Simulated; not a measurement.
# NaCNO: the cost of one run

Program: an electronic-structure code. Level of theory: DFT PBEsol, scalar-relativistic, plane waves, PAW. These are calculated values, not measurements.

## (1) The system as given

The structure is monoclinic, space group Cm (No. 8). The conventional cell has a = 8.790 Å, b = 9.489 Å, c = 6.016 Å, α = 90.00°, β = 132.93°, γ = 90.00°. Na (site symmetry m) is surrounded by 1 O at 2.19 Å and 1 N at 2.24 Å. C (site symmetry m) is surrounded by 1 N at 1.20 Å and 1 O at 1.23 Å. N (site symmetry m) is surrounded by 1 C at 1.20 Å. Around O (site symmetry m) lie 1 C at 1.23 Å.

Coordinates:

```xyz
4
Lattice="4.3952 -4.7443 0.0000 4.3952 4.7443 0.0000 -4.0968 0.0000 4.4049" Properties=species:S:1:pos:R:3 pbc="T T T"
Na    6.5996    0.0000    1.8928
C     0.0546    0.0000    0.0402
N    -0.0455    0.0000    1.2333
O     4.8559    0.0000    3.2207
```

The structure comes from the Materials Project (structure only).

## (2) A single atom displaced

Against the listed cell: atom 4 (O) moved by 0.09 Å.

Contents of input.yaml:

```yaml
crystal:
  lattice:
    - [4.395215384, -4.7442731173, 0.0]
    - [4.395215384, 4.7442731173, 0.0]
    - [-4.0968447994, 0.0, 4.4048647483]
  atoms:
    - { symbol: Na, position: [0.951045, 0.951045, 0.429714] }
    - { symbol: C, position: [0.010463, 0.010463, 0.009122] }
    - { symbol: "N", position: [0.125318, 0.125318, 0.279988] }
    - { symbol: O, position: [0.9034134061, 0.9034134061, 0.731177] }
basis:
  ecutwfc: 420
kpoints:
  mp_grid: { grid: [4, 4, 6] }
hamiltonian:
  xc: pbesol
scf:
  occupations: { method: gaussian, width: 0.02 }
output:
  forces: true
  stress: true
  eigenvalues: true
```

Command:

```bash
dft run input.yaml --threads 1 --pin off --max-ram 1331MiB --backend cpu --events-out ev --progress --plain --runs-dir out
```

Q: Estimate wall time and peak memory on 1 thread of an x86-64 CPU, shared host.

About 18 s, with a peak of 0.43 GiB.
